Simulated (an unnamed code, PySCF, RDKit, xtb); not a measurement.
# Isomers of MoH2SO2F2, a sample narrowed down, part 2 of 2

A sample of isomers of MoH2SO2F2 is drawn. Aim: find which of them has the lowest free energy at 298.15 K, then its properties. The sample is small against all isomers, and the most stable one of this formula need not be in it. One structure proposed beforehand is put among the starts (marked given), to see whether the search confirms or beats it.

xtb, the unnamed code and PySCF; isolated molecules. Earlier steps stand in the parts before.

## (11) c537 at CCSD(T)/def2-SVP

Contents of input.yaml:

```yaml
crystal:
  periodic: [false, false, false]
  atoms:
    - {symbol: F, position_ang: [-1.443439, -0.628821, -0.804370]}
    - {symbol: F, position_ang: [-0.950378, 1.866053, -0.749427]}
    - {symbol: Mo, position_ang: [-0.007052, 0.424824, -0.117823]}
    - {symbol: O, position_ang: [1.032848, 1.298154, 0.856428]}
    - {symbol: O, position_ang: [1.205015, -0.418583, -1.211640]}
    - {symbol: S, position_ang: [-0.485556, -0.761614, 1.823511]}
    - {symbol: H, position_ang: [-1.415516, -1.558498, 1.248158]}
    - {symbol: H, position_ang: [2.156277, -0.278514, -1.100538]}
basis:
  gaussian: {orbitals: def2-SVP}
correlation: {method: ccsd_t, frozen_orbitals: {S: 5, F: 1, O: 1, Mo: 0, H: 0}}
```

On the command line:

```
$ dft run input.yaml --threads 2 --pin off --max-ram 5220MiB --events-out events.jsonl --progress --plain --runs-dir runs
```

Output, shortened:

```text
Warning: RAYON_NUM_THREADS=2 ignored (pool sized by the plan → 2); use --threads N
Functional definition: HF
  name "HF"
[...]
1103 factors; integrals over basis functions are off by at most 1.2e-3 eV
[...]
mean field -22162.63760075 eV, -814.4619094524 hartree, gradient 2.4e-6 eV, S^2 0.000000; 0 other end points of the search recorded, 0 dependent functions left out; unrestricted orbitals would lower it
[...]
9 core orbitals not correlated: weight in the atoms' cores, before any rotation towards them, 1.000 or more for the frozen orbitals, at most 0.000 for the correlated occupied ones
reference -22162.63760075 eV, -814.4619094524 hartree; 24, 24 occupied and 82, 82 virtual orbitals, 1103 factors
second order -36.92293581 eV of doubles, -0.00000000 eV of singles
cycle   1  -32.80677632 eV  change     4.1e0 eV  update   3.5e-1
[...]
cycle  14  -35.32346541 eV  change    4.4e-5 eV  update   1.3e-5
perturbative correction -1.68765514 eV, -0.0620201826 hartree
Total energy: -22199.64872131 eV, -815.8220430457 hartree
```

It took 37 s on 2 threads of Arm Neoverse V1, shared host; peak memory 0.73 GiB.

For c808d, c537 the log finds that unrestricted Hartree-Fock orbitals lie lower, a sign to watch the closed-shell reference there.

## (12) Free energies and the winner

Energies in kcal/mol from c537; G adds the thermal terms to the CCSD(T)/def2-SVP + MP2/def2-TZVPP - MP2/def2-SVP energy. The columns left of the relaxed level are at the tight-binding geometries.

```
 label                         SMILES     spin  r2SCAN-D4/def2-SVP  PBE0-D4/def2-SVP  HF/def2-SVP  MP2/def2-SVP  CCSD(T)/def2-SVP + MP2/def2-TZVPP - MP2/def2-SVP     G  share at equilibrium     T1
  c537  [O][Mo]([OH])([F])([F])[SH] ‡  singlet                 0.0               0.0          0.0           0.0                                               0.0   0.0                97.0 %  0.024
 c808d   [OH][Mo]([OH])([F])([F])=[S]  singlet               -12.9              -4.5         -8.0           0.7                                              -0.2   2.1                 3.0 %  0.024
c808dt  [OH][Mo]([OH])([F])([F])[S] ‡  triplet                47.7              29.1        -15.9          59.8                                              36.3  36.8               < 0.1 %  0.025
```

‡ marks the bonded skeleton alone, with all bonds drawn single: no Lewis structure was assigned that passes a check against the bond lengths.

Lowest found: c537, `[O][Mo]([OH])([F])([F])[SH]` ‡, a singlet. Bond lengths: F1–Mo3 1.909 Å, F2–Mo3 1.835 Å, Mo3–O4 1.671 Å, Mo3–O5 1.838 Å, Mo3–S6 2.325 Å, S6–H7 1.353 Å, O5–H8 0.968 Å. Some angles: F1–Mo3–F2 85.6°, F1–Mo3–O4 165.1°, F1–Mo3–O5 91.7°, F1–Mo3–S6 82.2°, F2–Mo3–O4 96.3°, F2–Mo3–O5 119.7°, F2–Mo3–S6 125.6°, O4–Mo3–O5 100.2°, O4–Mo3–S6 84.7°, O5–Mo3–S6 113.5°.

```xyz
8

F    -1.4434   -0.6288   -0.8044
F    -0.9504    1.8661   -0.7494
Mo   -0.0071    0.4248   -0.1178
O     1.0328    1.2982    0.8564
O     1.2050   -0.4186   -1.2116
S    -0.4856   -0.7616    1.8235
H    -1.4155   -1.5585    1.2482
H     2.1563   -0.2785   -1.1005
```

‡ marks the bonded skeleton alone, with all bonds drawn single: no Lewis structure was assigned that passes a check against the bond lengths.

## (13) Density, orbitals and dipole (PBE0/def2-SVPD)

Contents of input.yaml:

```yaml
crystal:
  periodic: [false, false, false]
  atoms:
    - symbol: F
      position_ang: [-1.443439, -0.628821, -0.804370]
    - symbol: F
      position_ang: [-0.950378, 1.866053, -0.749427]
    - symbol: Mo
      position_ang: [-0.007052, 0.424824, -0.117823]
    - symbol: O
      position_ang: [1.032848, 1.298154, 0.856428]
    - symbol: O
      position_ang: [1.205015, -0.418583, -1.211640]
    - symbol: S
      position_ang: [-0.485556, -0.761614, 1.823511]
    - symbol: H
      position_ang: [-1.415516, -1.558498, 1.248158]
    - symbol: H
      position_ang: [2.156277, -0.278514, -1.100538]
basis:
  gaussian:
    orbitals: def2-SVPD
hamiltonian:
  xc: pbe0
output:
  forces: true
  orbitals: {seedname: orbitals}
```

On the command line:

```
$ dft run input.yaml --threads 2 --pin off --max-ram 5220MiB --events-out events.jsonl --progress --plain --runs-dir runs
```

Output, shortened:

```text
Warning: RAYON_NUM_THREADS=2 ignored (pool sized by the plan → 2); use --threads N
[... 2 set-up lines as earlier in the session ...]
[...]
1485 factors; their error is unknown
[...]
mean field -22232.51423306 eV, -817.0298283256 hartree, gradient 4.3e-5 eV, S^2 0.000000; 0 other end points of the search recorded, 0 dependent functions left out
[...]
reference -22232.51427862 eV, -817.0298299998 hartree; 33, 33 occupied and 136, 136 virtual orbitals, 1485 factors
Total energy: -22232.51427862 eV, -817.0298299998 hartree
Atom 0 at    -1.443439    -0.628821    -0.804370 Å, force    -0.180681    -0.158374    -0.094414 eV/Å
Atom 1 at    -0.950378     1.866053    -0.749427 Å, force    -0.118742     0.177582    -0.099472 eV/Å
Atom 2 at    -0.007052     0.424824    -0.117823 Å, force     0.158943    -0.016710     0.255784 eV/Å
Atom 3 at     1.032848     1.298154     0.856428 Å, force     0.076446     0.047713     0.093396 eV/Å
Atom 4 at     1.205015    -0.418583    -1.211640 Å, force     0.210615    -0.055126    -0.102157 eV/Å
Atom 5 at    -0.485556    -0.761614     1.823511 Å, force    -0.010686     0.037595    -0.039497 eV/Å
Atom 6 at    -1.415516    -1.558498     1.248158 Å, force    -0.015121    -0.022929     0.020076 eV/Å
Atom 7 at     2.156277    -0.278514    -1.100538 Å, force    -0.120773    -0.009751    -0.033716 eV/Å
Dipole moment:     0.506847    -0.195561     0.024389 e Å
```

It took 7.8 s on 2 threads of Arm Neoverse V1, shared host; peak memory 0.49 GiB.

## (14) Electronic excitations (TD-PBE0/def2-SVPD)

An in-house driver calls PySCF's response routines at TD-PBE0/def2-SVPD; it has no typed input.

Output:

```text
coarse grid: 40392 points
cycle   1  E = -816.6173813650  dE = -7.333e+00  |g| = 1.475e+00  |ddm| = 4.370e+00
cycle   2  E = -812.2907704992  dE =  4.327e+00  |g| = 4.847e+00  |ddm| = 4.568e+00
cycle   3  E = -816.8285304216  dE = -4.538e+00  |g| = 9.895e-01  |ddm| = 3.991e+00
cycle   4  E = -816.9874871000  dE = -1.590e-01  |g| = 4.654e-01  |ddm| = 1.118e+00
cycle   5  E = -817.0233284833  dE = -3.584e-02  |g| = 1.680e-01  |ddm| = 4.825e-01
cycle   6  E = -817.0288261044  dE = -5.498e-03  |g| = 6.778e-02  |ddm| = 2.170e-01
cycle   7  E = -817.0297015956  dE = -8.755e-04  |g| = 1.952e-02  |ddm| = 6.047e-02
cycle   8  E = -817.0297636997  dE = -6.210e-05  |g| = 8.902e-03  |ddm| = 2.228e-02
cycle   9  E = -817.0297804489  dE = -1.675e-05  |g| = 2.136e-03  |ddm| = 1.001e-02
cycle  10  E = -817.0297814037  dE = -9.549e-07  |g| = 7.676e-04  |ddm| = 3.171e-03
final grid: 82520 points
cycle  11  E = -817.0299155649  dE =  5.386e-07  |g| = 2.101e-03  |ddm| = 3.788e-03
cycle  12  E = -817.0299071574  dE =  8.407e-06  |g| = 6.940e-03  |ddm| = 6.318e-03
cycle  13  E = -817.0299162166  dE = -9.059e-06  |g| = 9.605e-04  |ddm| = 5.043e-03
cycle  14  E = -817.0299164212  dE = -2.047e-07  |g| = 7.705e-05  |ddm| = 9.590e-04
cycle  15  E = -817.0299164225  dE = -1.271e-09  |g| = 2.388e-05  |ddm| = 1.216e-04
cycle  16  E = -817.0299164226  dE = -9.027e-11  |g| = 1.054e-05  |ddm| = 2.797e-05
converged SCF energy = -817.0299164226

Static polarisability (au): isotropic 72.451, principal 61.666 67.136 88.552

Singlet excitations
state   eV       nm        f      main configurations
  1   3.6803    336.9   0.00135   H->L+1 0.58, H->L 0.40
  2   3.8615    321.1   0.00702   H->L 0.40, H->L+1 0.37, H->L+2 0.16
  3   3.9522    313.7   0.00468   H->L+2 0.81, H->L 0.10
  4   4.4749    277.1   0.00058   H-1->L 0.72, H->L+3 0.13, H-1->L+1 0.11
  5   4.5315    273.6   0.00363   H->L+3 0.50, H-1->L+1 0.36, H-1->L+2 0.10
  6   4.6641    265.8   0.00579   H-1->L+1 0.45, H-1->L 0.19, H-1->L+2 0.17
  7   5.1737    239.6   0.01215   H-1->L+3 0.60, H-1->L+2 0.16
  8   5.2959    234.1   0.00241   H-2->L+1 0.58, H-2->L 0.17

Triplet excitations (Tamm-Dancoff, eV): 3.2136 3.5260 3.6664
```

The roots found:

```csv
excited state,energy (eV),strength
1,3.680,0.0014
2,3.861,0.0070
3,3.952,0.0047
4,4.475,0.0006
5,4.532,0.0036
6,4.664,0.0058
7,5.174,0.0121
8,5.296,0.0024
```

## (15) The cation at the same geometry (PBE0/def2-SVPD)

Contents of input.yaml:

```yaml
crystal:
  periodic: [false, false, false]
  atoms:
    - {symbol: F, position_ang: [-1.443439, -0.628821, -0.804370]}
    - {symbol: F, position_ang: [-0.950378, 1.866053, -0.749427]}
    - {symbol: Mo, position_ang: [-0.007052, 0.424824, -0.117823]}
    - {symbol: O, position_ang: [1.032848, 1.298154, 0.856428]}
    - {symbol: O, position_ang: [1.205015, -0.418583, -1.211640]}
    - {symbol: S, position_ang: [-0.485556, -0.761614, 1.823511]}
    - {symbol: H, position_ang: [-1.415516, -1.558498, 1.248158]}
    - {symbol: H, position_ang: [2.156277, -0.278514, -1.100538]}
basis:
  gaussian:
    orbitals: def2-SVPD
total_charge: 1
magnetization:
  spin_polarized: true
  initial_magnetization: 1
hamiltonian:
  xc: pbe0
```

On the command line:

```
$ dft run input.yaml --threads 2 --pin off --max-ram 5220MiB --events-out events.jsonl --progress --plain --runs-dir runs
```

Output:

```text
Warning: RAYON_NUM_THREADS=2 ignored (pool sized by the plan → 2); use --threads N
[... 2 set-up lines as earlier in the session ...]
  parameter a = 0.25
  parameter kappa = 0.804
  parameter beta = 0.06672455060314922
  exchange = (1 - a)*pbe_x(kappa = kappa, mu = beta*pi^2/3) + a*exact_x
  correlation = pbe_c(beta = beta)
1485 factors; their error is unknown
mean field evaluation 1: about -22196.5786 eV, gradient 8.4e1 eV
mean field evaluation 2: about -21939.4625 eV, gradient 2.4e2 eV
mean field evaluation 4: about -22216.0717 eV, gradient 4.0e1 eV
mean field evaluation 8: about -22221.7284 eV, gradient 1.5e0 eV
mean field evaluation 16: about -22221.8982 eV, gradient 2.2e-2 eV
mean field evaluation 32: about -22221.1869 eV, gradient 4.9e0 eV
mean field -22221.89825904 eV, -816.6396984762 hartree, gradient 5.2e-5 eV, S^2 0.756619; 2 other end points of the search recorded, 0 dependent functions left out
reference -22221.89831302 eV, -816.6397004598 hartree; 33, 32 occupied and 136, 137 virtual orbitals, 1485 factors
Total energy: -22221.89831302 eV, -816.6397004598 hartree
```

Run time: 15 s. Hardware: 2 threads of Arm Neoverse V1, shared host; peak memory 0.66 GiB.

Difference from the parent: 10.62 eV.

## (16) The anion at the same geometry (PBE0/def2-SVPD)

input.yaml, as its differences from that of step 15:

```diff
@@ -14,3 +14,3 @@
     orbitals: def2-SVPD
-total_charge: 1
+total_charge: -1
 magnetization:
@@ -20 +20,3 @@
   xc: pbe0
+scf:
+  lower_state_search: "off"
```

On the command line:

```
$ dft run input.yaml --threads 2 --pin off --max-ram 5220MiB --events-out events.jsonl --progress --plain --runs-dir runs
```

Output, shortened:

```text
Warning: RAYON_NUM_THREADS=2 ignored (pool sized by the plan → 2); use --threads N
[... 2 set-up lines as earlier in the session ...]
[...]
1485 factors; their error is unknown
[...]
mean field -22234.13497557 eV, -817.0893895144 hartree, gradient 2.0e-6 eV, S^2 0.753438; 0 other end points of the search recorded, 0 dependent functions left out
reference -22234.13501509 eV, -817.0893909664 hartree; 34, 33 occupied and 135, 136 virtual orbitals, 1485 factors
Total energy: -22234.13501509 eV, -817.0893909664 hartree
Checks for a lower state left out: stability, starts, cluster_reference, orbital_swaps, neighbouring_geometries, increment
```

Wall time 13 s (2 threads of Arm Neoverse V1, shared host); peak memory 0.65 GiB.

Parent less the species with the added electron: 1.62 eV.

## (17) The triplet at the same geometry (PBE0/def2-SVPD)

input.yaml, as its differences from that of step 16:

```diff
@@ -14,9 +14,6 @@
     orbitals: def2-SVPD
-total_charge: -1
 magnetization:
   spin_polarized: true
-  initial_magnetization: 1
+  initial_magnetization: 2
 hamiltonian:
-  xc: pbe0
-scf:
-  lower_state_search: "off"
+  xc: {name: PBE0}
```

On the command line:

```
$ dft run input.yaml --threads 2 --pin off --max-ram 5220MiB --events-out events.jsonl --progress --plain --runs-dir runs
```

Output, shortened:

```text
Warning: RAYON_NUM_THREADS=2 ignored (pool sized by the plan → 2); use --threads N
[... 7 set-up lines as earlier in the session ...]
1485 factors; their error is unknown
mean field evaluation 1: about -22212.8067 eV, gradient 6.6e1 eV
mean field evaluation 2: about -22032.2769 eV, gradient 1.9e2 eV
mean field evaluation 4: about -22226.7183 eV, gradient 2.4e1 eV
mean field evaluation 8: about -22228.7571 eV, gradient 9.7e-1 eV
mean field evaluation 16: about -22229.0649 eV, gradient 2.1e-1 eV
mean field evaluation 32: about -22229.2158 eV, gradient 1.4e0 eV
mean field -22229.22740014 eV, -816.9090394436 hartree, gradient 1.4e-5 eV, S^2 2.008074; 6 other end points of the search recorded, 0 dependent functions left out
reference -22229.22744684 eV, -816.9090411597 hartree; 34, 32 occupied and 135, 137 virtual orbitals, 1485 factors
Total energy: -22229.22744684 eV, -816.9090411597 hartree
```

Wall time 43 s (2 threads of Arm Neoverse V1, shared host); peak memory 0.97 GiB.

It lies 3.29 eV above the singlet.

## (18) Outcome

What follows sums up all 2 parts.

| quantity | value |
| --- | --- |
| lowest structure found | [O][Mo]([OH])([F])([F])[SH] ‡, singlet |
| next finalist | [OH][Mo]([OH])([F])([F])=[S], singlet, 2.0 kcal/mol higher in G |
| share at equilibrium, among the finalists | 97.0 % |
| funnel | 10 starts, 6 minima at GFN2-xTB, 8 screening runs, 3 relaxed, 3 ranked |
| dipole moment (PBE0/def2-SVPD) | 2.61 D |
| HOMO energy (PBE0/def2-SVPD) | -8.58 eV |
| LUMO energy (PBE0/def2-SVPD) | -3.46 eV |
| HOMO–LUMO gap (PBE0/def2-SVPD) | 5.12 eV |
| lowest excitation (TD-PBE0/def2-SVPD) | 3.68 eV (f = 0.001) |
| strongest of the states computed, same level | 5.17 eV (f = 0.012) |
| lowest triplet excitation, same level, Tamm-Dancoff | 3.21 eV |
| vertical ionisation energy | 10.62 eV |
| vertical electron affinity | 1.62 eV |
| vertical triplet less singlet | +3.29 eV |

In words: The search ends on `[O][Mo]([OH])([F])([F])[SH]` ‡. The margin, 2.0 kcal/mol, is modest. The thermal terms turn the order: in electronic energy alone `[OH][Mo]([OH])([F])([F])=[S]` is lowest. They come from GFN2-xTB, so the order rests on a rough term. MP2/def2-SVP already puts its bonding pattern lowest among the structures in one piece; r2SCAN-D4/def2-SVP and PBE0-D4/def2-SVP favour the singlet [OH][Mo]([OH])([F])([F])=[S]; HF/def2-SVP favours the triplet [OH][Mo]([OH])([F])([F])[S] ‡. Spin-orbit coupling, which matters for elements this heavy, is left out. The search beats the structure proposed beforehand. The search is not exhaustive (a finite list of starts, one conformer a finalist), so a lower isomer can't be ruled out. Only 1 drawn pattern was tried, so whole families of isomers are missing, and the result ranks this sample alone.

‡ marks the bonded skeleton alone, with all bonds drawn single: no Lewis structure was assigned that passes a check against the bond lengths.
